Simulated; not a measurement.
# GdTaO3: the cost of one run

Computed with an electronic-structure code (DFT PBE, scalar-relativistic, plane waves, PAW, unless a step's input says otherwise).

1 further run of the same task is left out (it didn't finish).

### 1 The structure to begin with

It takes space group Pmmm (No. 47, orthorhombic). Conventional cell: a = 3.858 Å, b = 3.982 Å, c = 4.192 Å, α = 90.00°, β = 90.00°, γ = 90.00°. Around Gd (site symmetry mmm) lie 12 O at 2.77 to 2.89 Å. Around Ta (site symmetry mmm) lie 6 O at 1.93 to 2.10 Å. Around O (site symmetry mmm) lie 2 Ta at 2.10 Å and 4 Gd at 2.77 Å. O (site symmetry mmm) has 2 Ta at 1.99 Å and 4 Gd at 2.85 Å as nearest neighbours.

Coordinates:

```
Gd Ta O
1.0
     3.85752    0.00000    0.00000
     0.00000    3.98196    0.00000
     0.00000    0.00000    4.19201
Gd Ta O
1 1 3
Direct
  0.00000 0.00000 0.00000
  0.50000 0.50000 0.50000
  0.00000 0.50000 0.50000
  0.50000 0.50000 0.00000
  0.50000 0.00000 0.50000
```

A structure generator made this guess: species swapped into a database cell of TiPbO3 (Pmmm, No. 47), with Ta on the Ti sites and Gd on the Pb sites. Lengths come from tabulated atomic sizes and are only a guess.

### 2 The guess as it stands, on a coarse mesh

File input.yaml:

```yaml
crystal:
  lattice:
    - [3.85752267, 0.0, 0.0]
    - [0.0, 3.98195888, 0.0]
    - [0.0, 0.0, 4.19200718]
  atoms:
    - { symbol: Gd, position: [0.0, 0.0, 0.0], spin: 7.0 }
    - { symbol: Ta, position: [0.5, 0.5, 0.5] }
    - { symbol: O, position: [0.0, 0.5, 0.5] }
    - { symbol: O, position: [0.5, 0.5, 0.0] }
    - { symbol: O, position: [0.5, 0.0, 0.5] }
basis:
  ecutwfc: 420
kpoints:
  mp_grid: { grid: [4, 4, 4] }
hamiltonian:
  xc: pbe
scf:
  occupations: { method: gaussian, width: 0.1 }
  lower_state_search: "off"
output:
  forces: true
  stress: true
  eigenvalues: true
  populations: true
magnetization:
  spin_polarized: true
```

Run with:

```console
$ dft run input.yaml --threads 1 --pin off --max-ram 2560MiB --backend cpu --events-out ev --progress --plain --runs-dir out
```

Q: Estimate wall time and peak memory on 1 thread of Intel Xeon at 2.50GHz (Skylake/Cascade Lake), shared host.

About 33 s, with a peak of 0.44 GiB.
